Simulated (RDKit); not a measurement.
**SiH3SClO (SMILES O[SiH](S)Cl): UFF**

Aim: a structure relaxation of SiH3SClO. Input form: a Python script.

The calculation is run with RDKit 2026.09.1.

## 1. The system as given

SiH3SClO: 7 atoms, total charge 0, spin state singlet. As SMILES, `O[SiH](S)Cl`. The coordinates come from a GFN2-xTB relaxation. This is one conformer, not always the lowest. The run starts from this shape.

Bond lengths: O1–Si2 1.610 Å, Si2–S3 2.152 Å, Si2–Cl4 2.018 Å, O1–H5 0.955 Å, Si2–H6 1.444 Å, S3–H7 1.322 Å. Angles: O1–Si2–S3 108.1°, O1–Si2–Cl4 111.9°, S3–Si2–Cl4 109.5°, O1–Si2–H6 103.5°, S3–Si2–H6 111.8°, Cl4–Si2–H6 111.9°, Si2–O1–H5 124.5°, Si2–S3–H7 97.3°.

## 2. A geometry optimisation at UFF

mol.sdf

```

     RDKit          3D

  7  6  0  0  0  0  0  0  0  0999 V2000
   -0.0117    1.5911   -0.4635 O   0  0  0  0  0  0  0  0  0  0  0  0
    0.0347    0.2207    0.3810 Si  0  0  2  0  0  4  0  0  0  0  0  0
    0.7762   -1.3346   -0.9086 S   0  0  0  0  0  0  0  0  0  0  0  0
   -1.7872   -0.2941    1.0804 Cl  0  0  0  0  0  0  0  0  0  0  0  0
   -0.3382    1.6648   -1.3576 H   0  0  0  0  0  0  0  0  0  0  0  0
    0.9577    0.5146    1.4513 H   0  0  0  0  0  0  0  0  0  0  0  0
    0.3686   -2.3624   -0.1830 H   0  0  0  0  0  0  0  0  0  0  0  0
  2  1  1  0
  3  2  1  0
  4  2  1  0
  5  1  1  0
  2  6  1  1
  7  3  1  0
M  END
$$$$
```

run.py

```python
# UFF minimise with RDKit
import json
import numpy as np
from rdkit import Chem
from rdkit.Chem import AllChem

m = Chem.MolFromMolFile("mol.sdf", removeHs=False)
symbols = [a.GetSymbol() for a in m.GetAtoms()]
start = m.GetConformer().GetPositions().copy()

ff = AllChem.UFFGetMoleculeForceField(m)
e0 = ff.CalcEnergy()
print(f"start   E = {e0:.5f} kcal/mol")
path, flag, n = [], 1, 0
while flag and n < 2000:
    flag = ff.Minimize(maxIts=50, forceTol=0.0001)
    n += 50
    path.append((n, ff.CalcEnergy(), m.GetConformer().GetPositions().tolist()))
    print(f"{n:5d}   E = {path[-1][1]:.5f} kcal/mol")
print("converged" if flag == 0 else "iteration limit reached")
final = m.GetConformer().GetPositions()
for a, p in zip(symbols, final):
    print(f"{a:<2} {p[0]:11.5f} {p[1]:11.5f} {p[2]:11.5f}")
print(f"energy gained {e0 - path[-1][1]:.4f} kcal/mol")
json.dump(dict(symbols=symbols, start=start.tolist(), start_energy=e0, energy=path[-1][1], final=final.tolist(), path=path, success=flag == 0), open("results.json", "w"))
```

Started as:

```
python run.py
```

What it wrote:

```text
start   E = 15.46946 kcal/mol
   50   E = -0.36143 kcal/mol
converged
O      0.12973     1.74063    -0.44415
Si     0.04953     0.21127     0.33089
S      0.76939    -1.30963    -1.00238
Cl    -1.93359    -0.20473     0.86031
H     -0.45308     1.64970    -1.23963
H      0.88358     0.23285     1.54165
H      0.55454    -2.31999    -0.04668
energy gained 15.8309 kcal/mol
```

It took 0.1 s on 1 thread of AMD EPYC 9R45 (Zen 5), shared host.

After the run. Bond lengths: O1–Si2 1.716 Å, Si2–S3 2.147 Å, Si2–Cl4 2.094 Å, O1–H5 0.990 Å, Si2–H6 1.470 Å, S3–H7 1.407 Å. Angles: O1–Si2–S3 109.6°, O1–Si2–Cl4 109.6°, S3–Si2–Cl4 109.5°, O1–Si2–H6 109.4°, S3–Si2–H6 109.4°, Cl4–Si2–H6 109.4°, Si2–O1–H5 104.7°, Si2–S3–H7 92.0°.

## 3. Outcome

Level: UFF.

| quantity | value |
| --- | --- |
| steric energy (arbitrary zero) | -0.00058 Eh |

**Reading.** At the final geometry: Bond lengths: O1–Si2 1.716 Å, Si2–S3 2.147 Å, Si2–Cl4 2.094 Å, O1–H5 0.990 Å, Si2–H6 1.470 Å, S3–H7 1.407 Å. Angles: O1–Si2–S3 109.6°, O1–Si2–Cl4 109.6°, S3–Si2–Cl4 109.5°, O1–Si2–H6 109.4°, S3–Si2–H6 109.4°, Cl4–Si2–H6 109.4°, Si2–O1–H5 104.7°, Si2–S3–H7 92.0°.
